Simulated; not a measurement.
# Cl2GeH: search for lower mean-field states

Wanted for Cl2GeH: a search for lower mean-field states. SMILES: [Cl][GeH][Cl].

All numbers are computed with an electronic-structure code, driven from Python. Level of theory: B3LYP+D3(BJ)/def2-SVP.

**1. The structure**

Bond lengths: Cl1–Ge2 2.099 Å, Ge2–Cl3 2.152 Å, Ge2–H4 1.616 Å. Angles: Cl1–Ge2–Cl3 108.4°, Cl1–Ge2–H4 111.4°, Cl3–Ge2–H4 109.6°.

No structure file is read: the coordinates are typed or built in the script.

**2. The code**

File states_cl2geh.py:

```python
"""Restricted and unrestricted solutions of Cl2GeH, stretched and not."""

import dft
import numpy as np

GEOMETRY = """
Cl   -1.68630    0.71240   -0.60850
Ge    0.18570   -0.21940   -0.42640
Cl    0.17680   -1.42020    1.35940
H     1.37930    0.86690   -0.34480
"""

geometry = dft.Crystal.molecule()
for line in GEOMETRY.strip().splitlines():
    symbol, *xyz = line.split()
    geometry = geometry.atom(symbol, [float(v) for v in xyz])
symbols = [site.symbol for site in geometry.cartesian_sites]

start = np.array([site.position_ang for site in geometry.cartesian_sites])
for factor in [1.0, 1.5]:
    xyz = (start - start.mean(axis=0)) * factor
    scaled = dft.Crystal.molecule()
    for symbol, place in zip(symbols, xyz):
        scaled = scaled.atom(symbol, place.tolist())
    model = (
        scaled.calculation()
        .basis(gaussian="def2-SVP")
        .functional("b3lyp", dispersion="d3bj")
        .accuracy("medium")
        .spin("collinear", total=1)
    )
    for search in ("off", "standard"):
        try:
            summary = model.scf(lower_state_search=search).run(threads=1, backend="cpu").report
        except dft.DftError as error:
            print(f"x{factor} search {search}: {type(error).__name__}")
            continue
        state = summary["mean_field"]["state"]
        print(f"all distances x{factor}, search {search:8s} E = {summary['free_energy_ev']:.5f} eV  <S^2> = {abs(state['spin_squared']):.3f}  other states met: {len(summary['mean_field']['others'])}")
```

**3. What the engine is handed**

The package turns the script's settings into the engine's input (first run):

```yaml
crystal:
  periodic: [false, false, false]
  atoms:
    - { symbol: Cl, position_ang: [-1.700175, 0.727475, -0.6034250000000001] }
    - { symbol: Ge, position_ang: [0.17182499999999998, -0.20432500000000003, -0.421325] }
    - { symbol: Cl, position_ang: [0.162925, -1.405125, 1.3644749999999999] }
    - { symbol: H, position_ang: [1.3654249999999999, 0.881975, -0.339725] }
accuracy: medium
basis:
  gaussian:
    orbitals: def2-SVP
hamiltonian:
  xc: b3lyp
  dispersion: d3bj
magnetization:
  spin_polarized: true
  initial_magnetization: 1.0
scf:
  lower_state_search: "off"
```

**4. Launch**

On the command line:

```
$ python states_cl2geh.py
```

The log of the run:

```text
all distances x1.0, search off      E = -81568.12045 eV  <S^2> = 0.753  other states met: 0
all distances x1.0, search standard E = -81568.12045 eV  <S^2> = 0.753  other states met: 0
all distances x1.5, search off      E = -81562.76978 eV  <S^2> = 0.868  other states met: 0
all distances x1.5, search standard E = -81562.76978 eV  <S^2> = 0.868  other states met: 10
```

Wall time 25 s (1 thread of Arm Neoverse V1, shared host); peak memory 0.31 GiB.

**5. What changed from run to run**

The engine's inputs for the other runs:

Run 2, against run 1:

```diff
@@ -19 +19 @@
-  lower_state_search: "off"
+  lower_state_search: standard
```

Run 3, against run 1:

```diff
@@ -4,4 +4,4 @@
-    - { symbol: Cl, position_ang: [-1.700175, 0.727475, -0.6034250000000001] }
-    - { symbol: Ge, position_ang: [0.17182499999999998, -0.20432500000000003, -0.421325] }
-    - { symbol: Cl, position_ang: [0.162925, -1.405125, 1.3644749999999999] }
-    - { symbol: H, position_ang: [1.3654249999999999, 0.881975, -0.339725] }
+    - { symbol: Cl, position_ang: [-2.5502625, 1.0912125, -0.9051375000000002] }
+    - { symbol: Ge, position_ang: [0.25773749999999995, -0.3064875, -0.6319875] }
+    - { symbol: Cl, position_ang: [0.24438749999999998, -2.1076875, 2.0467125] }
+    - { symbol: H, position_ang: [2.0481374999999997, 1.3229625, -0.5095875] }
```

Run 4, against run 1:

```diff
@@ -4,4 +4,4 @@
-    - { symbol: Cl, position_ang: [-1.700175, 0.727475, -0.6034250000000001] }
-    - { symbol: Ge, position_ang: [0.17182499999999998, -0.20432500000000003, -0.421325] }
-    - { symbol: Cl, position_ang: [0.162925, -1.405125, 1.3644749999999999] }
-    - { symbol: H, position_ang: [1.3654249999999999, 0.881975, -0.339725] }
+    - { symbol: Cl, position_ang: [-2.5502625, 1.0912125, -0.9051375000000002] }
+    - { symbol: Ge, position_ang: [0.25773749999999995, -0.3064875, -0.6319875] }
+    - { symbol: Cl, position_ang: [0.24438749999999998, -2.1076875, 2.0467125] }
+    - { symbol: H, position_ang: [2.0481374999999997, 1.3229625, -0.5095875] }
@@ -19 +19 @@
-  lower_state_search: "off"
+  lower_state_search: standard
```

Lines on the test bed's own set-up are left out of the output.

**6. The runs side by side**

From the records of these 4 runs:

```csv
run,search,energy from run 1 (eV),<S²>,SCF cycles,CPU time (s)
1,off,0.0000,0.75,21,2.2
2,standard,0.0000,0.75,18,3.3
3,off,5.3507,0.87,50,4.5
4,standard,5.3507,0.87,103,15
```

**7. What came out**

| quantity | value |
| --- | --- |
| lower state found by the search | none |
| runs compared | 4 |

**Reading.** The search finds no state below that of the single start. The dearest, run 4, took some 6.8 times as long as run 1. The count of other states can hold repeated and symmetry-equivalent ends of the search; scaling all distances is a test, and for more than two atoms no physical path. The structure is a rough, unrelaxed start. The species is open-shell (spin multiplicity 2). b3lyp holds the VWN-RPA fit, as in Gaussian; the form of ORCA and Turbomole is b3lyp5.
